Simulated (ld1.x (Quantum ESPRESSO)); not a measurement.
**An RRKJ potential for antimony, from input to tests**

Do these settings give a usable potential? It is generated, then checked for transferability, scattering, ghosts and hardness.

Method: ld1.x (Quantum ESPRESSO) 7.5, LDA (PW92), scalar-relativistic.

## 1. The design

The settings as typed:

| Item | Value |
| --- | --- |
| element | antimony (Sb, Z = 51) |
| type | norm-conserving RRKJ (Kleinman–Bylander form) |
| frozen core | [Kr] 4d10 |
| valence charge | 5 |
| reference configuration | 5s2 5p3 |
| partial waves | 5p (bound): rc 1.95 bohr; 5d channel at 0.4 Ry: rc 1.90 bohr; 5s (bound): rc 1.65 bohr |
| local potential | the s channel |
| core correction | Bessel-smoothed model core inside 1.65 bohr |

The outer shells as boxes (Hund's rule for the drawing; the calculation is spin-unpolarised):

```
[Kr] core
4d [↑↓][↑↓][↑↓][↑↓][↑↓]
5s [↑↓]
5p [↑ ][↑ ][↑ ]
```

## 2. Generating the potential

Sb.in reads:

```
 &input
   title='Sb', zed=51., rel=1, dft='PW', iswitch=3,
   config='[Kr] 4d10 5s2 5p3 5d-2',
   nld=3, rlderiv=2.15, eminld=-3.0, emaxld=5.0, deld=0.02
 /
 &inputp
   pseudotype=2, tm=.false., rho0=0.005, lloc=0,
   nlcc=.true., new_core_ps=.true., rcore=1.65,
   file_pseudopw='Sb.UPF', file_wfcaegen='ae.wfc', file_wfcncgen='nc.wfc', file_beta='beta', file_chi='chi'
 /
3
5P  2  1   3.00   0.00  1.95  1.95  0.0
5D  3  2  -2.00   0.40  1.90  1.90  0.0
5S  1  0   2.00   0.00  1.65  1.65  0.0
 &test
   configts(1)='5s2 5p3'
 /
```

Run with:

```
ld1.x < Sb.in > Sb.out
```

Output in Sb.out (without the banner and most projector matrices):

```text
     Program LD1 v.7.5
     --------------------------- All-electron run ----------------------------

     Sb
     scalar relativistic calculation

     atomic number is 51.00
     dft =PW   lsd =0 sic =0 latt =0  beta=0.20 tr2=1.0E-14
     Exchange-correlation= PW
                           (   1   4   0   0   0   0   0)
     mesh =1243 r(mesh) =  98.80758 a.u. xmin = -7.00 dx = 0.01250
     1 Ry =  13.60569312 eV, c = 137.03599908

     n l     nl                  e(Ry)          e(Ha)          e(eV)
     1 0     1S 1( 2.00)     -2224.8633     -1112.4317    -30270.8078
     2 0     2S 1( 2.00)      -338.6274      -169.3137     -4607.2603
     2 1     2P 1( 6.00)      -304.1820      -152.0910     -4138.6070
     3 0     3S 1( 2.00)       -66.3499       -33.1749      -902.7364
     3 1     3P 1( 6.00)       -55.1207       -27.5603      -749.9548
     4 0     4S 1( 2.00)       -10.9142        -5.4571      -148.4955
     4 1     4P 1( 6.00)        -7.4679        -3.7340      -101.6061
     3 2     3D 1(10.00)       -37.9340       -18.9670      -516.1182
     4 2     4D 1(10.00)        -2.4665        -1.2332       -33.5583
     5 0     5S 1( 2.00)        -0.9618        -0.4809       -13.0853
     5 1     5P 1( 3.00)        -0.3670        -0.1835        -4.9927

     final scf error:  8.4E-15 reached in  36 iterations

     Etot =  -12951.934647 Ry,   -6475.967323 Ha, -176220.048155 eV

     Ekin =   13543.010712 Ry,    6771.505356 Ha,  184262.047709 eV
     Encl =  -31335.942556 Ry,  -15667.971278 Ha, -426347.218133 eV
     Eh   =    5170.143085 Ry,    2585.071543 Ha,   70343.380223 eV
     Exc  =    -329.145889 Ry,    -164.572944 Ha,   -4478.257954 eV

     normalization and overlap integrals

     s(1S/1S) =  1.000000  <r> =   0.0284  <r2> =    0.0011  r(max) =   0.0184
     s(2S/2S) =  1.000000  <r> =   0.1227  <r2> =    0.0178  r(max) =   0.1034
     s(2P/2P) =  1.000000  <r> =   0.1072  <r2> =    0.0140  r(max) =   0.0826
     s(3S/3S) =  1.000000  <r> =   0.3311  <r2> =    0.1253  r(max) =   0.2991
     s(3P/3P) =  1.000000  <r> =   0.3292  <r2> =    0.1257  r(max) =   0.2954
     s(4S/4S) =  1.000000  <r> =   0.7907  <r2> =    0.7076  r(max) =   0.7266
     s(4P/4P) =  1.000000  <r> =   0.8524  <r2> =    0.8303  r(max) =   0.7639
     s(3D/3D) =  1.000000  <r> =   0.3057  <r2> =    0.1108  r(max) =   0.2449
     s(4D/4D) =  1.000000  <r> =   1.0318  <r2> =    1.2596  r(max) =   0.8442
     s(5S/5S) =  1.000000  <r> =   2.2153  <r2> =    5.5935  r(max) =   1.8789
     s(5P/5P) =  1.000000  <r> =   2.9039  <r2> =    9.8264  r(max) =   2.3237

     ------------------------ End of All-electron run ------------------------

     --------------------- Generating NC pseudopotential ---------------------

      Generating local pot.: lloc=0, matching radius rcloc =   1.6500

      Computing core charge for nlcc:

       r > 1.66 : true rho core
      Core charge pseudized with two Bessel functions
      Integrated core pseudo-charge :  13.46

      Wfc   5P  rcut= 1.951  Estimated cut-off energy=       44.86 Ry
      This function has    0 nodes for 0 < r <    1.951

      Wfc   5D  rcut= 1.903  Estimated cut-off energy=       60.11 Ry
      This function has    0 nodes for 0 < r <    1.903

     ------------------- End of pseudopotential generation -------------------

     [... the all-electron block is printed once more ...]


     Computing logarithmic derivative in   2.14244
     Computing logarithmic derivative in   2.14244
     Computing the partial wave expansion
       no projector for channel:   0
     R is outside the sphere for l=    1 j= 0.00
     R is outside the sphere for l=    2 j= 0.00

     ---------------------- Testing the pseudopotential ----------------------

     Sb
     scalar relativistic calculation

     atomic number is 51.00   valence charge is  5.00
     dft =PW   lsd =0 sic =0 latt =0  beta=0.20 tr2=1.0E-14
     mesh =1243 r(mesh) =  98.80758 xmin = -7.00 dx = 0.01250

     n l     nl             e AE (Ry)        e PS (Ry)    De AE-PS (Ry)
     1 0     5S   1( 2.00)       -0.96175       -0.96175        0.00000
     2 1     5P   1( 3.00)       -0.36695       -0.36695        0.00000

     eps = 7.1E-15  iter = 16

     Etot =  -12951.934647 Ry,   -6475.967323 Ha, -176220.048155 eV
     Etotps =   -32.953698 Ry,     -16.476849 Ha,    -448.357899 eV

     Ekin =       3.218267 Ry,       1.609133 Ha,      43.786749 eV
     Encl =     -19.694765 Ry,      -9.847383 Ha,    -267.960935 eV
     Ehrt =       8.604759 Ry,       4.302379 Ha,     117.073705 eV
     Ecxc =     -25.296968 Ry,     -12.648484 Ha,    -344.182790 eV
     (Ecc =     -21.824090 Ry,     -10.912045 Ha,    -296.931876 eV)
     Epseu=       0.215011 Ry,       0.107505 Ha,       2.925372 eV

     ---------------------- End of pseudopotential test ----------------------
```

Wall time 1.9 s (1 thread of Neoverse-V1, shared host). This counts the later configuration tests of the new file too.

All-electron and pseudo partial waves u(r) = r·R(r), from the program's wave files:

| r (bohr) | 5p AE | 5p PS |
| --- | --- | --- |
| 0.098 | -0.0733 | 0.0010 |
| 0.195 | 0.1562 | 0.0042 |
| 0.292 | 0.1492 | 0.0100 |
| 0.390 | -0.0129 | 0.0193 |
| 0.488 | -0.1752 | 0.0330 |
| 0.585 | -0.2688 | 0.0515 |
| 0.682 | -0.2876 | 0.0757 |
| 0.780 | -0.2471 | 0.1060 |
| 0.878 | -0.1684 | 0.1421 |
| 0.975 | -0.0710 | 0.1831 |
| 1.072 | 0.0329 | 0.2283 |
| 1.170 | 0.1359 | 0.2769 |
| 1.268 | 0.2317 | 0.3273 |
| 1.365 | 0.3168 | 0.3772 |
| 1.463 | 0.3917 | 0.4263 |
| 1.560 | 0.4546 | 0.4722 |
| 1.658 | 0.5074 | 0.5146 |
| 1.755 | 0.5495 | 0.5517 |
| 1.852 | 0.5828 | 0.5830 |
| 1.950 | 0.6081 | 0.6081 |
| 2.047 | 0.6260 | 0.6260 |
| 2.145 | 0.6377 | 0.6377 |
| 2.242 | 0.6439 | 0.6439 |
| 2.340 | 0.6454 | 0.6454 |
| 2.438 | 0.6429 | 0.6429 |
| 2.535 | 0.6371 | 0.6371 |

## 3. Configuration tests

Sb.test.in reads:

```
 &input
   title='Sb', zed=51., rel=1, dft='PW', iswitch=2,
   config='[Kr] 4d10 5s2 5p3 5d-2'
 /
 &test
   file_pseudo='Sb.UPF', nconf=10,
   configts(1)='5s2 5p3',
   configts(2)='5s2 5p2',
   configts(3)='5s2 5p1',
   configts(4)='5s2 5p0',
   configts(5)='5s2 5p3.3',
   configts(6)='5s1 5p4',
   configts(7)='5s2 5p2.5',
   configts(8)='5s0 5p5',
   configts(9)='5s2 5p3', lsdts(9)=1,
   configts(10)='5s2 5p2', lsdts(10)=1
 /
```

Run with:

```
ld1.x < Sb.test.in > Sb.test.out
```

Sb.test.out, the pseudopotential blocks:

```text
     ---------------------- Testing the pseudopotential ----------------------

     Sb
     scalar relativistic calculation

     atomic number is 51.00   valence charge is  5.00
     dft =PW   lsd =0 sic =0 latt =0  beta=0.20 tr2=1.0E-14
     mesh =1243 r(mesh) =  98.80758 xmin = -7.00 dx = 0.01250

     n l     nl             e AE (Ry)        e PS (Ry)    De AE-PS (Ry)
     1 0     5S   1( 2.00)       -0.96175       -0.96175        0.00000
     2 1     5P   1( 3.00)       -0.36695       -0.36695        0.00000

     eps = 9.4E-15  iter = 13

     Etot =  -12951.934647 Ry,   -6475.967323 Ha, -176220.048155 eV
     Etotps =   -32.953698 Ry,     -16.476849 Ha,    -448.357902 eV

     Ekin =       3.218267 Ry,       1.609133 Ha,      43.786750 eV
     Encl =     -19.694766 Ry,      -9.847383 Ha,    -267.960943 eV
     Ehrt =       8.604759 Ry,       4.302379 Ha,     117.073710 eV
     Ecxc =     -25.296969 Ry,     -12.648484 Ha,    -344.182792 eV
     (Ecc =     -21.824090 Ry,     -10.912045 Ha,    -296.931876 eV)
     Epseu=       0.215011 Ry,       0.107505 Ha,       2.925372 eV

     ---------------------- End of pseudopotential test ----------------------

     ---------------------- Testing the pseudopotential ----------------------

     Sb
     [...]
     n l     nl             e AE (Ry)        e PS (Ry)    De AE-PS (Ry)
     1 0     5S   1( 2.00)       -1.54004       -1.54132        0.00127
     2 1     5P   1( 2.00)       -0.89873       -0.89944        0.00071

     eps = 3.7E-15  iter =  7

     Etot =  -12951.308826 Ry,   -6475.654413 Ha, -176211.533425 eV
     Etotps =   -32.327472 Ry,     -16.163736 Ha,    -439.837661 eV
     dEtot_ae =       0.625821 Ry
     dEtot_ps =       0.626226 Ry,   Delta E=      -0.000405 Ry

     [...]
     ---------------------- End of pseudopotential test ----------------------

     ---------------------- Testing the pseudopotential ----------------------

     Sb
     [...]
     n l     nl             e AE (Ry)        e PS (Ry)    De AE-PS (Ry)
     1 0     5S   1( 2.00)       -2.19149       -2.19661        0.00512  !
     2 1     5P   1( 1.00)       -1.49989       -1.50324        0.00335

     eps = 3.0E-17  iter =  8

     Etot =  -12950.114663 Ry,   -6475.057331 Ha, -176195.286008 eV
     Etotps =   -31.131209 Ry,     -15.565604 Ha,    -423.561670 eV
     dEtot_ae =       1.819984 Ry
     dEtot_ps =       1.822489 Ry,   Delta E=      -0.002505 Ry

     [...]
     ---------------------- End of pseudopotential test ----------------------

     ---------------------- Testing the pseudopotential ----------------------

     Sb
     [...]
     n l     nl             e AE (Ry)        e PS (Ry)    De AE-PS (Ry)
     1 0     5S   1( 2.00)       -2.89550       -2.90888        0.01338  !
     2 1     5P   1( 0.00)       -2.15025       -2.16004        0.00979  !

     eps = 1.0E-17  iter =  7

     Etot =  -12948.293384 Ry,   -6474.146692 Ha, -176170.506251 eV
     Etotps =   -29.303319 Ry,     -14.651659 Ha,    -398.691964 eV
     dEtot_ae =       3.641263 Ry
     dEtot_ps =       3.650379 Ry,   Delta E=      -0.009116 Ry

     [...]
     ---------------------- End of pseudopotential test ----------------------

     ---------------------- Testing the pseudopotential ----------------------

     Sb
     [...]
     n l     nl             e AE (Ry)        e PS (Ry)    De AE-PS (Ry)
     1 0     5S   1( 2.00)       -0.80774       -0.80765       -0.00009
     2 1     5P   1( 3.30)       -0.22558       -0.22556       -0.00002

     eps = 9.0E-15  iter = 10

     Etot =  -12952.023254 Ry,   -6476.011627 Ha, -176221.253712 eV
     Etotps =   -33.042320 Ry,     -16.521160 Ha,    -449.563664 eV
     dEtot_ae =      -0.088607 Ry
     dEtot_ps =      -0.088622 Ry,   Delta E=       0.000015 Ry

     [...]
     ---------------------- End of pseudopotential test ----------------------

     ---------------------- Testing the pseudopotential ----------------------

     Sb
     [...]
     n l     nl             e AE (Ry)        e PS (Ry)    De AE-PS (Ry)
     1 0     5S   1( 1.00)       -1.02084       -1.02316        0.00231
     2 1     5P   1( 4.00)       -0.40867       -0.40904        0.00036

     eps = 3.3E-16  iter = 11

     Etot =  -12951.331077 Ry,   -6475.665538 Ha, -176211.836166 eV
     Etotps =   -32.349137 Ry,     -16.174569 Ha,    -440.132432 eV
     dEtot_ae =       0.603570 Ry
     dEtot_ps =       0.604561 Ry,   Delta E=      -0.000991 Ry

     [...]
     ---------------------- End of pseudopotential test ----------------------

     ---------------------- Testing the pseudopotential ----------------------

     Sb
     [...]
     n l     nl             e AE (Ry)        e PS (Ry)    De AE-PS (Ry)
     1 0     5S   1( 2.00)       -1.23998       -1.24038        0.00041
     2 1     5P   1( 2.50)       -0.62256       -0.62275        0.00019

     eps = 3.3E-15  iter = 11

     Etot =  -12951.688274 Ry,   -6475.844137 Ha, -176216.696077 eV
     Etotps =   -32.707227 Ry,     -16.353614 Ha,    -445.004500 eV
     dEtot_ae =       0.246373 Ry
     dEtot_ps =       0.246470 Ry,   Delta E=      -0.000097 Ry

     [...]
     ---------------------- End of pseudopotential test ----------------------

     ---------------------- Testing the pseudopotential ----------------------

     Sb
     [...]
     n l     nl             e AE (Ry)        e PS (Ry)    De AE-PS (Ry)
     1 0     5S   1( 0.00)       -1.07563       -1.08066        0.00503  !
     2 1     5P   1( 5.00)       -0.44740       -0.44828        0.00088

     eps = 3.9E-15  iter = 25

     Etot =  -12950.710799 Ry,   -6475.355400 Ha, -176203.396856 eV
     Etotps =   -31.725807 Ry,     -15.862904 Ha,    -431.651600 eV
     dEtot_ae =       1.223848 Ry
     dEtot_ps =       1.227891 Ry,   Delta E=      -0.004043 Ry

     [...]
     ---------------------- End of pseudopotential test ----------------------

     ---------------------- Testing the pseudopotential ----------------------

     Sb
     [...]
     n l     nl             e AE (Ry)        e PS (Ry)    De AE-PS (Ry)
     1 0     5S   1( 1.00)       -0.99905       -0.99921        0.00016
     2 1     5P   1( 3.00)       -0.40573       -0.40580        0.00006
     1 0     5S   2( 1.00)       -0.88407       -0.88427        0.00021
     2 1     5P   2( 0.00)       -0.28995       -0.29008        0.00013

     eps = 5.9E-15  iter = 16

     Etot =  -12952.020027 Ry,   -6476.010014 Ha, -176221.209816 eV
     Etotps =   -33.039083 Ry,     -16.519542 Ha,    -449.519626 eV
     dEtot_ae =      -0.085381 Ry
     dEtot_ps =      -0.085385 Ry,   Delta E=       0.000005 Ry

     [...]
     ---------------------- End of pseudopotential test ----------------------

     ---------------------- Testing the pseudopotential ----------------------

     Sb
     [...]
     n l     nl             e AE (Ry)        e PS (Ry)    De AE-PS (Ry)
     1 0     5S   1( 1.00)       -1.57594       -1.57734        0.00140
     2 1     5P   1( 2.00)       -0.93598       -0.93675        0.00077
     1 0     5S   2( 1.00)       -1.48515       -1.48679        0.00164
     2 1     5P   2( 0.00)       -0.84160       -0.84260        0.00100

     eps = 3.5E-18  iter =  9

     Etot =  -12951.355311 Ry,   -6475.677656 Ha, -176212.165891 eV
     Etotps =   -32.373873 Ry,     -16.186936 Ha,    -440.468980 eV
     dEtot_ae =       0.579336 Ry
     dEtot_ps =       0.579825 Ry,   Delta E=      -0.000489 Ry

     [...]
     ---------------------- End of pseudopotential test ----------------------
```

The tests as a table, with energies relative to 5s2 5p3. Spin-polarised rows fill open shells by Hund's rule and count from the unpolarised reference.

```csv
valence configuration,charge,ΔE all-electron (eV),error AE − PS (meV)
5s2 5p2,+1,8.515,-5.5
5s2 5p1,+2,24.762,-34
5s2 5p0,+3,49.542,-124
5s2 5p3.3,-0.3,-1.206,+0.2
5s1 5p4,0,8.212,-13
5s2 5p2.5,+0.5,3.352,-1.3
5s0 5p5,0,16.651,-55
5s2 5p3 (spin-polarised),0,-1.162,+0.1
5s2 5p2 (spin-polarised),+1,7.882,-6.7
```

## 4. Logarithmic derivatives

Taken from the files of the generation run. The phase is arctan(r·u′/u) with u = r·R, unwrapped, with energies in Ry. A pole is an energy at which the radial function vanishes at the test radius. The pseudo phase is shifted by a multiple of π to meet the all-electron one at the reference energy. Levels narrower than the energy grid can be missing from the poles. The last column is the largest difference on the grid between −1 and +1 Ry.

```tsv
channel	radius (bohr)	reference (Ry)	poles AE	poles PS	window around the reference with phases within 0.05 rad (Ry)	largest difference near zero (rad)
s	2.14	-0.96	2.03	1.74	below 2.8	0.013
p	2.14	-0.37	3.78	3.50	the whole range	0.010
d	2.14	0.40	-2.26	none	-1.5 to 1.4	0.019
```

Phases (rad) along the scan:

| E (Ry) | d AE | d PS | s AE | s PS |
| --- | --- | --- | --- | --- |
| -3.00 | 1.104 | -1.767 | 1.132 | 1.127 |
| -2.52 | -1.051 | -1.783 | 1.027 | 1.021 |
| -2.04 | -1.676 | -1.802 | 0.835 | 0.829 |
| -1.56 | -1.770 | -1.825 | 0.428 | 0.423 |
| -1.08 | -1.825 | -1.852 | -0.323 | -0.324 |
| -0.60 | -1.876 | -1.889 | -0.932 | -0.934 |
| -0.12 | -1.935 | -1.938 | -1.218 | -1.224 |
| 0.36 | -2.013 | -2.013 | -1.364 | -1.373 |
| 0.84 | -2.131 | -2.136 | -1.451 | -1.463 |
| 1.32 | -2.332 | -2.372 | -1.509 | -1.527 |
| 1.80 | -2.712 | -2.886 | -1.553 | -1.577 |
| 2.28 | -3.345 | -3.673 | -1.588 | -1.621 |
| 2.76 | -3.913 | -4.167 | -1.619 | -1.667 |
| 3.24 | -4.224 | -4.394 | -1.647 | -1.719 |
| 3.72 | -4.392 | -4.515 | -1.674 | -1.792 |
| 4.20 | -4.492 | -4.589 | -1.702 | -1.924 |
| 4.68 | -4.560 | -4.639 | -1.734 | -2.286 |

## 5. Cutoff and ghost test in a Bessel basis

This step uses the generator's waves and projectors in a separate script. Basis: spherical Bessel functions vanishing at 20 bohr, q² up to the cutoff; potential fixed at the reference.

All-electron valence levels (Ry): 5p -0.3669, 5s -0.9617. The lowest levels of each channel (Ry) by cutoff; the last column sums, over occupied levels, occupation times the distance from the level at 400 Ry. A positive value at high cutoff is not a bound level.

| cutoff (Ry) | p #1 | d #1 | s #1 | f #1 | Σ f·Δε (mRy) |
| --- | --- | --- | --- | --- | --- |
| 8 | -0.3516 | 0.0428 | -0.9259 | 0.1109 | 117.8 |
| 15 | -0.3661 | 0.0391 | -0.9368 | 0.1109 | 52.4 |
| 25 | -0.3669 | -0.6036 | -0.9545 | 0.1109 | 14.5 |
| 30 | -0.3669 | -3.3637 | -0.9583 | 0.1109 | 7.1 |
| 40 | -0.3670 | -6.3164 | -0.9590 | 0.1109 | 5.5 |
| 55 | -0.3670 | -6.4502 | -0.9611 | 0.1109 | 1.4 |
| 60 | -0.3670 | -6.4672 | -0.9613 | 0.1109 | 0.9 |
| 80 | -0.3670 | -6.4854 | -0.9614 | 0.1109 | 0.7 |
| 400 | -0.3670 | -6.4969 | -0.9617 | 0.1109 | 0.0 |

The sum stays within 10 mRy from 30 Ry and within 1 mRy from 60 Ry. The sum leaves out empty levels, which can need more. Ghost test: ghost state, bound below the all-electron valence or empty levels of the same l: d at -88.4 eV.

## 6. Results

| quantity | value |
| --- | --- |
| cutoffs for 10 and 1 mRy, occupied levels | 30 Ry and 60 Ry |
| bound ghosts | d at -88.39 eV |
| largest test error (AE − PS), unpolarised tests | -124 meV, for 5s2 5p0 |
| largest phase difference near zero energy, channels read | 0.019 rad |

A bound ghost (d) makes it unfit for use: electrons can fall into a state that the atom doesn't have. By total energies transferability is fair for so large an energy: the largest error is 124 meV on 49.5 eV, for 5s2 5p0. That test lies far up in energy; among those under 40 eV, nearer to bonding, the largest error is 55 meV. The potential is soft on the atom at that tolerance: the looser tolerance needs 30 Ry. The slowest occupied level is 5s: taken alone it needs 55 Ry to come within 1 mRy, against 15 Ry for 5p. Near zero energy the phases of the channels with partial waves agree within 0.019 rad. These are tests on the free atom; a crystal test is still owed.
